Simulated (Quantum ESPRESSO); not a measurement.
Input of a Quantum ESPRESSO 7.5 run:

pw.in

```
&CONTROL
  calculation = 'scf'
  prefix = 'pwscf'
  outdir = './tmp'
  pseudo_dir = './pseudo'
  tprnfor = .true.
  tstress = .true.
  disk_io = 'nowf'
/
&SYSTEM
  ibrav = 0
  nat = 3
  ntyp = 2
  ecutwfc = 55
  ecutrho = 440
  nbnd = 25
  occupations = 'smearing'
  smearing = 'fd'
  degauss = 0.00367493
/
&ELECTRONS
  conv_thr = 6d-10
  electron_maxstep = 120
  mixing_beta = 0.5
/
ATOMIC_SPECIES
Zr    91.2240 Zr_pbe_v1.uspp.F.UPF
Cu    63.5460 Cu.paw.z_11.ld1.psl.v1.0.0-low.upf
CELL_PARAMETERS angstrom
   0.0000000000    2.6984386300    2.6984386300
   2.6984386300    0.0000000000    2.6984386300
   2.6984386300    2.6984386300    0.0000000000
ATOMIC_POSITIONS crystal
Zr     0.0000000000    0.0000000000    0.0000000000
Cu     0.7500000000    0.7500000000    0.7500000000
Cu     0.5000000000    0.5000000000    0.5000000000
K_POINTS automatic
9 9 9 0 0 0
```

Potentials or basis: SSSP 1.3 efficiency PBE.

Launch:

```console
$ OMP_NUM_THREADS=1 pw.x -in pw.in > pw.out
```

(1) Estimate the band gap on the k mesh.

(2) Predict the pressure.

## Answers

(1) none (metal or under the smearing width).

(2) 59.4 GPa.

Caveat: the pressure on the cell as given is tens of GPa.

The PBE single point behind this (3 atoms in its input) took 26 s on one thread of AMD EPYC 9R45 (Zen 5). The host was shared, so the time is rough.
